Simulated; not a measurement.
# Ti3Pt5: the cost of one run

Computed with an electronic-structure code (DFT PBE, scalar-relativistic, plane waves, PAW, unless a step's input says otherwise).

## 1. Starting point

Symmetry: Ibam, No. 72, orthorhombic system. The conventional cell has a = 5.441 Å, b = 10.953 Å, c = 8.169 Å, α = 90.00°, β = 90.00°, γ = 90.00°. Ti (site symmetry 222) has 8 Pt at 2.65 to 2.75 Å and 4 Ti at 3.01 Å as nearest neighbours. Around Ti (site symmetry m) lie 9 Pt at 2.45 to 2.81 Å. Pt (site symmetry 2) is surrounded by 5 Ti at 2.65 to 2.80 Å and 7 Pt at 2.73 to 2.93 Å. Around Pt (site symmetry m) lie 6 Ti at 2.45 to 3.05 Å and 6 Pt at 2.67 to 2.93 Å. Pt (site symmetry 222) has 6 Pt at 2.67 to 2.83 Å and 6 Ti at 2.72 to 2.81 Å as nearest neighbours.

Structure file:

```
CELL_PARAMETERS angstrom
-2.72050 5.47650 4.08450
2.72050 -5.47650 4.08450
2.72050 5.47650 -4.08450
ATOMIC_POSITIONS crystal
Ti 0.75000 0.75000 0.00000
Ti 0.25000 0.25000 0.00000
Ti 0.85800 0.71000 0.56800
Ti 0.14200 0.29000 0.43200
Ti 0.35800 0.79000 0.14800
Ti 0.64200 0.21000 0.85200
Pt 0.50800 0.75000 0.75800
Pt 0.99200 0.75000 0.24200
Pt 0.49200 0.25000 0.24200
Pt 0.00800 0.25000 0.75800
Pt 0.89500 0.26600 0.16100
Pt 0.10500 0.73400 0.83900
Pt 0.39500 0.23400 0.62900
Pt 0.60500 0.76600 0.37100
Pt 0.25000 0.75000 0.50000
Pt 0.75000 0.25000 0.50000
```

(A quick probe on a coarse mesh, which set the mesh and smearing, is not shown.)

## 3. A loose first relaxation

input.yaml

```yaml
crystal:
  lattice:
    - [-2.7205, 5.4765, 4.0845]
    - [2.7205, -5.4765, 4.0845]
    - [2.7205, 5.4765, -4.0845]
  atoms:
    - { symbol: Ti, position: [0.75, 0.75, 0.0] }
    - { symbol: Ti, position: [0.25, 0.25, 0.0] }
    - { symbol: Ti, position: [0.858, 0.71, 0.568] }
    - { symbol: Ti, position: [0.142, 0.29, 0.432] }
    - { symbol: Ti, position: [0.358, 0.79, 0.148] }
    - { symbol: Ti, position: [0.642, 0.21, 0.852] }
    - { symbol: Pt, position: [0.508, 0.75, 0.758] }
    - { symbol: Pt, position: [0.992, 0.75, 0.242] }
    - { symbol: Pt, position: [0.492, 0.25, 0.242] }
    - { symbol: Pt, position: [0.008, 0.25, 0.758] }
    - { symbol: Pt, position: [0.895, 0.266, 0.161] }
    - { symbol: Pt, position: [0.105, 0.734, 0.839] }
    - { symbol: Pt, position: [0.395, 0.234, 0.629] }
    - { symbol: Pt, position: [0.605, 0.766, 0.371] }
    - { symbol: Pt, position: [0.25, 0.75, 0.5] }
    - { symbol: Pt, position: [0.75, 0.25, 0.5] }
basis:
  ecutwfc: 420
kpoints:
  mp_grid: { grid: [4, 4, 4] }
hamiltonian:
  xc: pbe
scf:
  occupations: { method: gaussian, width: 0.1 }
  lower_state_search: "off"
output:
  forces: true
  stress: true
  eigenvalues: true
relax:
  adjacent_minimum: "off"
  f_tol: 0.04
  max_steps: 70
  cell: { stress_tol: 0.4 }
```

Command:

```
dft run input.yaml --threads 4 --pin off --max-ram 8192MiB --backend cpu --events-out ev --progress --plain --runs-dir out
```

Q: Estimate wall time and peak memory on 4 threads of AMD EPYC 7R43 (Zen 3), shared host.

About 98 s, with a peak of 1.4 GiB.
